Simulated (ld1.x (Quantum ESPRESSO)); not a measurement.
# Cs: generating and testing a PAW potential

Do these settings give a usable potential? It is generated, then checked for transferability, scattering, ghosts and hardness.

Program: ld1.x (Quantum ESPRESSO) 7.5. Reference atom: PBE, scalar-relativistic, spherical and spin-unpolarised. All values are calculated.

**1. The design**

Typed settings, in words:

```
element                 : caesium (Cs, Z = 55)
type                    : PAW
frozen core             : [Kr] 4d10
valence charge          : 9
reference configuration : 5s2 5p6 5d0 6s1 6p0
partial waves           : 5s (bound): rcut 2.50, rcutus 2.85 bohr; 6s (bound): rcut 2.50, rcutus 2.85 bohr; 5p (bound): rcut 2.75, rcutus 3.30 bohr; 6p (bound, empty): rcut 2.75, rcutus 3.30 bohr; 5d (bound, empty): rcut 3.55, rcutus 4.05 bohr; 5d channel at 5.2 Ry: rcut 3.55, rcutus 4.05 bohr; 4f channel at -0.1 Ry: rcut 3.30, rcutus 4.15 bohr; 4f channel at 0.2 Ry: rcut 3.30, rcutus 4.15 bohr
local potential         : all-electron potential smoothed inside 3.25 bohr (lloc = -1)
core correction         : Bessel-smoothed model core inside 1.85 bohr
augmentation charge     : BESSEL, radius 1.95 bohr
```

The outer shells as boxes (Hund's rule for the drawing; the calculation is spin-unpolarised):

```
[Kr] core
4d [↑↓][↑↓][↑↓][↑↓][↑↓]
5s [↑↓]
5p [↑↓][↑↓][↑↓]
5d [  ][  ][  ][  ][  ]
6s [↑ ]
6p [  ][  ][  ]
```

The nodes and maxima of the atom's own shells, from an earlier all-electron run, set the scale for the radii.

All-electron outer shells of the reference configuration (PBE, scalar-relativistic, ld1.x):

```json
{"shell": "4p", "level (eV)": "-160.81", "outermost node (bohr)": "0.36", "outermost maximum (bohr)": "0.67"}
{"shell": "4d", "level (eV)": "-74.25", "outermost node (bohr)": "0.33", "outermost maximum (bohr)": "0.72"}
{"shell": "5s", "level (eV)": "-26.73", "outermost node (bohr)": "0.82", "outermost maximum (bohr)": "1.54"}
{"shell": "5p", "level (eV)": "-13.52", "outermost node (bohr)": "0.89", "outermost maximum (bohr)": "1.79"}
{"shell": "6s", "level (eV)": "-2.09", "outermost node (bohr)": "2.11", "outermost maximum (bohr)": "4.80"}
{"shell": "6p", "level (eV)": "-0.74", "outermost node (bohr)": "2.61", "outermost maximum (bohr)": "6.72"}
{"shell": "5d", "level (eV)": "-0.38", "outermost node (bohr)": "1.06", "outermost maximum (bohr)": "3.51"}
```

**2. The generation run**

Cs.in reads:

```
 &input
   title='Cs', zed=55., rel=1, dft='PBE', iswitch=3,
   config='[Xe] 4f-2 5d0 6s1 6p0',
   nld=4, rlderiv=4.50, eminld=-4.0, emaxld=5.0, deld=0.02
 /
 &inputp
   pseudotype=3, lpaw=.true., tm=.true., lloc=-1, rcloc=3.25,
   nlcc=.true., new_core_ps=.true., rcore=1.85,
   which_augfun='BESSEL', rmatch_augfun=1.95,
   file_pseudopw='Cs.UPF', file_wfcaegen='ae.wfc', file_wfcncgen='nc.wfc', file_beta='beta', file_chi='chi', file_wfcusgen='us.wfc'
 /
8
5S  1  0   2.00   0.00  2.50  2.85  0.0
6S  2  0   1.00   0.00  2.50  2.85  0.0
5P  2  1   6.00   0.00  2.75  3.30  0.0
6P  3  1   0.00   0.00  2.75  3.30  0.0
5D  3  2   0.00   0.00  3.55  4.05  0.0
5D  3  2   0.00   5.20  3.55  4.05  0.0
4F  4  3  -2.00  -0.10  3.30  4.15  0.0
4F  4  3  -2.00   0.20  3.30  4.15  0.0
 &test
   configts(1)='5s2 5p6 5d0 6s1 6p0'
 /
```

The run is started by

```console
$ ld1.x < Cs.in > Cs.out
```

What the program wrote to Cs.out (without the banner and most projector matrices):

```text
     Program LD1 v.7.5
     --------------------------- All-electron run ----------------------------

     Cs
     scalar relativistic calculation

     atomic number is 55.00
     dft =PBE   lsd =0 sic =0 latt =0  beta=0.20 tr2=1.0E-14
     Exchange-correlation= PBE
                           (   1   4   3   4   0   0   0)
     mesh =1251 r(mesh) = 101.25750 a.u. xmin = -7.00 dx = 0.01250
     1 Ry =  13.60569312 eV, c = 137.03599908

     n l     nl                  e(Ry)          e(Ha)          e(eV)
     1 0     1S 1( 2.00)     -2631.2632     -1315.6316    -35800.1590
     2 0     2S 1( 2.00)      -412.7392      -206.3696     -5615.6028
     2 1     2P 1( 6.00)      -370.2338      -185.1169     -5037.2869
     3 0     3S 1( 2.00)       -85.8062       -42.9031     -1167.4532
     3 1     3P 1( 6.00)       -72.1296       -36.0648      -981.3729
     4 0     4S 1( 2.00)       -16.1912        -8.0956      -220.2926
     4 1     4P 1( 6.00)       -11.8194        -5.9097      -160.8113
     3 2     3D 1(10.00)       -52.0614       -26.0307      -708.3317
     5 0     5S 1( 2.00)        -1.9647        -0.9824       -26.7316
     5 1     5P 1( 6.00)        -0.9935        -0.4968       -13.5178
     4 2     4D 1(10.00)        -5.4572        -2.7286       -74.2490
     5 2     5D 1( 0.00)        -0.0282        -0.0141        -0.3837
     6 0     6S 1( 1.00)        -0.1533        -0.0767        -2.0862
     6 1     6P 1( 0.00)        -0.0543        -0.0271        -0.7384

     final scf error:  6.5E-15 reached in  27 iterations

     Etot =  -15573.867606 Ry,   -7786.933803 Ha, -211893.263387 eV

     Ekin =   16409.340735 Ry,    8204.670368 Ha,  223260.454391 eV
     Encl =  -37688.139950 Ry,  -18844.069975 Ha, -512773.266540 eV
     Eh   =    6088.920038 Ry,    3044.460019 Ha,   82843.977482 eV
     Exc  =    -383.988428 Ry,    -191.994214 Ha,   -5224.428720 eV

     normalization and overlap integrals

     s(1S/1S) =  1.000000  <r> =   0.0261  <r2> =    0.0009  r(max) =   0.0169
     s(2S/2S) =  1.000000  <r> =   0.1121  <r2> =    0.0148  r(max) =   0.0947
     s(2P/2P) =  1.000000  <r> =   0.0982  <r2> =    0.0118  r(max) =   0.0765
     s(3S/3S) =  1.000000  <r> =   0.2990  <r2> =    0.1022  r(max) =   0.2739
     s(3P/3P) =  1.000000  <r> =   0.2970  <r2> =    0.1023  r(max) =   0.2672
     s(4S/4S) =  1.000000  <r> =   0.6947  <r2> =    0.5447  r(max) =   0.6409
     s(4P/4P) =  1.000000  <r> =   0.7394  <r2> =    0.6221  r(max) =   0.6738
     s(3D/3D) =  1.000000  <r> =   0.2736  <r2> =    0.0884  r(max) =   0.2215
     s(5S/5S) =  1.000000  <r> =   1.7413  <r2> =    3.4190  r(max) =   1.5375
     s(5P/5P) =  1.000000  <r> =   2.0872  <r2> =    4.9775  r(max) =   1.7863
     s(4D/4D) =  1.000000  <r> =   0.8366  <r2> =    0.8151  r(max) =   0.7172
     s(5D/5D) =  1.000000  <r> =   6.2222  <r2> =   50.4685  r(max) =   3.5084
     s(6S/6S) =  1.000000  <r> =   5.6889  <r2> =   36.9488  r(max) =   4.7954
     s(6P/6P) =  1.000000  <r> =   8.0986  <r2> =   75.1784  r(max) =   6.7205

     ------------------------ End of All-electron run ------------------------

     --------------------- Generating PAW atomic setup --------------------

      Generating local potential from pseudized AE potential:
      Matching radius rcloc =   3.2500

      Local pseudo, rcloc= 3.214 Estimated cut-off energy=     2.42 Ry

      Computing core charge for nlcc:

       r > 1.85 : true rho core
      Core charge pseudized with two Bessel functions
      Integrated core pseudo-charge :   4.32
      Wfc-us  5S rcutus= 2.837  Estimated cut-off energy=     6.85 Ry
      Wfc-us  6S rcutus= 2.837  Estimated cut-off energy=    13.81 Ry
      Wfc-us  5P rcutus= 3.296  Estimated cut-off energy=     7.82 Ry
      Wfc-us  6P rcutus= 3.296  Estimated cut-off energy=    14.40 Ry
      Wfc-us  5D rcutus= 4.026  Estimated cut-off energy=     6.87 Ry
      Wfc-us  5D rcutus= 4.026  Estimated cut-off energy=     6.53 Ry
      Wfc-us  4F rcutus= 4.127  Estimated cut-off energy=     8.14 Ry
      Wfc-us  4F rcutus= 4.127  Estimated cut-off energy=     8.41 Ry

     Required augmentation: BESSEL   radius:    1.950000
     Suggested rho cutoff for augmentation:  39.67 Ry

     Estimated PAW energy = -415.699036 Ryd

     The PAW screened D coefficients
     1.20838     0.70434     0.00000     0.00000     0.00000     0.00000
     0.00000     0.00000
     0.70434     0.25245     0.00000     0.00000     0.00000     0.00000
     0.00000     0.00000
     0.00000     0.00000    -0.31361     0.06674     0.00000     0.00000
     0.00000     0.00000
     0.00000     0.00000     0.06674    -0.00584     0.00000     0.00000
     0.00000     0.00000
     0.00000     0.00000     0.00000     0.00000    -0.01472    -0.02062
     0.00000     0.00000
     0.00000     0.00000     0.00000     0.00000    -0.02062    -0.02162
     0.00000     0.00000
     0.00000     0.00000     0.00000     0.00000     0.00000     0.00000
    -0.01073    -0.01301
     0.00000     0.00000     0.00000     0.00000     0.00000     0.00000
    -0.01301    -0.01136

     The PAW descreened D coefficients (US)
    -0.27086    -0.27716     0.00000     0.00000     0.00000     0.00000
     0.00000     0.00000
    -0.27716    -0.25140     0.00000     0.00000     0.00000     0.00000
     0.00000     0.00000
     0.00000     0.00000     0.54080    -0.25510     0.00000     0.00000
     0.00000     0.00000
     0.00000     0.00000    -0.25510    -0.24783     0.00000     0.00000
     0.00000     0.00000
     0.00000     0.00000     0.00000     0.00000     0.19156     1.59634
     0.00000     0.00000
     0.00000     0.00000     0.00000     0.00000     1.59634    -4.46953
     0.00000     0.00000
     0.00000     0.00000     0.00000     0.00000     0.00000     0.00000
     0.04329     0.09281
     0.00000     0.00000     0.00000     0.00000     0.00000     0.00000
     0.09281     0.17361

     ------------------- End of pseudopotential generation -------------------

     [... the all-electron block is printed once more ...]


     Computing logarithmic derivative in   4.47692
     Computing logarithmic derivative in   4.47692
     Computing the partial wave expansion
     R is outside the sphere for l=    0 j= 0.00
     R is outside the sphere for l=    0 j= 0.00
     R is outside the sphere for l=    1 j= 0.00
     R is outside the sphere for l=    1 j= 0.00
     R is outside the sphere for l=    2 j= 0.00
     R is outside the sphere for l=    2 j= 0.00
     R is outside the sphere for l=    3 j= 0.00
     R is outside the sphere for l=    3 j= 0.00

     ---------------------- Testing the pseudopotential ----------------------

     Cs
     scalar relativistic calculation

     atomic number is 55.00   valence charge is  9.00
     dft = SLA  PW   PBX  PBC   lsd =0 sic =0 latt =0  beta=0.20 tr2=1.0E-14
     mesh =1251 r(mesh) = 101.25750 xmin = -7.00 dx = 0.01250

     n l     nl             e AE (Ry)        e PS (Ry)    De AE-PS (Ry)
     1 0     5S   1( 2.00)       -1.96474       -1.96473       -0.00001
     2 1     5P   1( 6.00)       -0.99354       -0.99353       -0.00001
     3 2     5D   1( 0.00)       -0.02820       -0.02820       -0.00000
     2 0     6S   1( 1.00)       -0.15333       -0.15333       -0.00000
     3 1     6P   1( 0.00)       -0.05427       -0.05427       -0.00000

     eps = 1.9E-15  iter =  6

     Etot =  -15573.867606 Ry,   -7786.933803 Ha, -211893.263387 eV
     Etotps =  -415.699034 Ry,    -207.849517 Ha,   -5655.873486 eV

     Ekin =      73.197833 Ry,      36.598916 Ha,     995.907247 eV
     Encl =    -137.165258 Ry,     -68.582629 Ha,   -1866.228406 eV
     Ehrt =      32.256853 Ry,      16.128426 Ha,     438.876843 eV
     Ecxc =    -383.988461 Ry,    -191.994231 Ha,   -5224.429169 eV
     (Ecc =      -5.071131 Ry,      -2.535566 Ha,     -68.996257 eV)

     ---------------------- End of pseudopotential test ----------------------
```

Wall time 2.2 s (1 thread of Neoverse-V2, shared host). This counts the later configuration tests of the new file too.

Partial waves on a coarse radial grid (AE all-electron, PS pseudo):

```
r (bohr)    6s AE    6s PS    5s AE   5s PS
   0.208  -0.0812  -0.1483   0.3055  0.2584
   0.415   0.0726  -0.2761  -0.2675  0.4964
   0.622   0.1072  -0.3680  -0.4217  0.6983
   0.830  -0.0164  -0.4149   0.0141  0.8517
   1.038  -0.1376  -0.4144   0.4778  0.9482
   1.245  -0.1975  -0.3724   0.7651  0.9863
   1.453  -0.1979  -0.2995   0.8813  0.9707
   1.660  -0.1563  -0.2092   0.8781  0.9110
   1.868  -0.0899  -0.1128   0.8063  0.8192
   2.075  -0.0131  -0.0201   0.7035  0.7101
   2.282   0.0652   0.0644   0.5929  0.5964
   2.490   0.1395   0.1400   0.4870  0.4883
   2.698   0.2066   0.2067   0.3929  0.3930
   2.905   0.2648   0.2648   0.3131  0.3131
   3.113   0.3143   0.3143   0.2468  0.2468
   3.320   0.3551   0.3551   0.1932  0.1932
   3.528   0.3883   0.3883   0.1502  0.1502
   3.735   0.4142   0.4142   0.1163  0.1163
   3.943   0.4338   0.4338   0.0897  0.0897
   4.150   0.4478   0.4478   0.0690  0.0690
   4.358   0.4572   0.4572   0.0529  0.0529
   4.565   0.4625   0.4625   0.0405  0.0405
   4.773   0.4643   0.4643   0.0309  0.0309
   4.980   0.4631   0.4631   0.0236  0.0236
   5.188   0.4592   0.4592   0.0180  0.0180
   5.395   0.4530   0.4530   0.0137  0.0137
```

(Continued in part 2 of 2.)
